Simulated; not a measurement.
# C4H7F3: the cost of one run

Computed with an electronic-structure code, Gaussian basis. Level: the settings change from run to run.

### 1 The geometry

The geometry comes from an earlier relaxation with PBE0-D4 in a triple-zeta def2 set; it is a stationary point, not always the lowest conformer.

14 atoms, charge 0, spin multiplicity 1.

Atoms are counted from 1 here; the program's logs count them from 0.

Bond lengths: F1–C2 1.388 Å, C2–C3 1.507 Å, C2–H8 1.094 Å, C2–H9 1.095 Å, C3–C4 1.523 Å, C3–H10 1.094 Å, C3–H11 1.095 Å, C4–C5 1.507 Å, C4–H12 1.094 Å, C4–H13 1.094 Å, C5–F6 1.361 Å, C5–F7 1.362 Å, C5–H14 1.092 Å. Angles: F1–C2–C3 111.0°, F1–C2–H8 107.3°, F1–C2–H9 107.2°, C3–C2–H8 111.0°, C3–C2–H9 111.3°, H8–C2–H9 108.9°, C2–C3–C4 114.8°, C2–C3–H10 109.5°, C2–C3–H11 106.7°, C4–C3–H10 110.1°, C4–C3–H11 108.8°, H10–C3–H11 106.5°, C3–C4–C5 114.4°, C3–C4–H12 110.2°, C3–C4–H13 110.7°, C5–C4–H12 106.3°, C5–C4–H13 107.7°, H12–C4–H13 107.2° and more.

### 2 LC-wPBE/x2c-TZVPPall

This run has charge +1, multiplicity 2.

in.yaml reads:

```yaml
crystal:
  periodic: [false, false, false]
  atoms:
    - {symbol: F, position_ang: [-0.227400, 0.916046, -1.844070]}
    - {symbol: C, position_ang: [-0.636716, -0.378260, -1.552909]}
    - {symbol: C, position_ang: [0.113692, -0.928690, -0.367462]}
    - {symbol: C, position_ang: [-0.136940, -0.196731, 0.944569]}
    - {symbol: C, position_ang: [0.562674, 1.132888, 1.058123]}
    - {symbol: F, position_ang: [0.295656, 1.677136, 2.277066]}
    - {symbol: F, position_ang: [1.911283, 0.955598, 0.990061]}
    - {symbol: H, position_ang: [-0.457542, -0.984546, -2.445197]}
    - {symbol: H, position_ang: [-1.714332, -0.340809, -1.359966]}
    - {symbol: H, position_ang: [1.184590, -0.946288, -0.588905]}
    - {symbol: H, position_ang: [-0.197335, -1.972377, -0.254226]}
    - {symbol: H, position_ang: [0.212178, -0.801078, 1.786582]}
    - {symbol: H, position_ang: [-1.207426, -0.023289, 1.091746]}
    - {symbol: H, position_ang: [0.284719, 1.861100, 0.293589]}
basis:
  gaussian: {orbitals: x2c-TZVPPall}
total_charge: 1
magnetization: {spin_polarized: true, initial_magnetization: 1}
hamiltonian: {xc: {name: LC-wPBE}}
```

Launch:

```bash
$ dft run in.yaml --threads 4 --pin off --events-out ev --progress --plain --max-ram 11315MiB
```

**Question.** How long does this run take on 4 threads of Arm Neoverse V2, shared host, and how much memory does it need?

About 25 s, with a peak of 1.6 GiB.
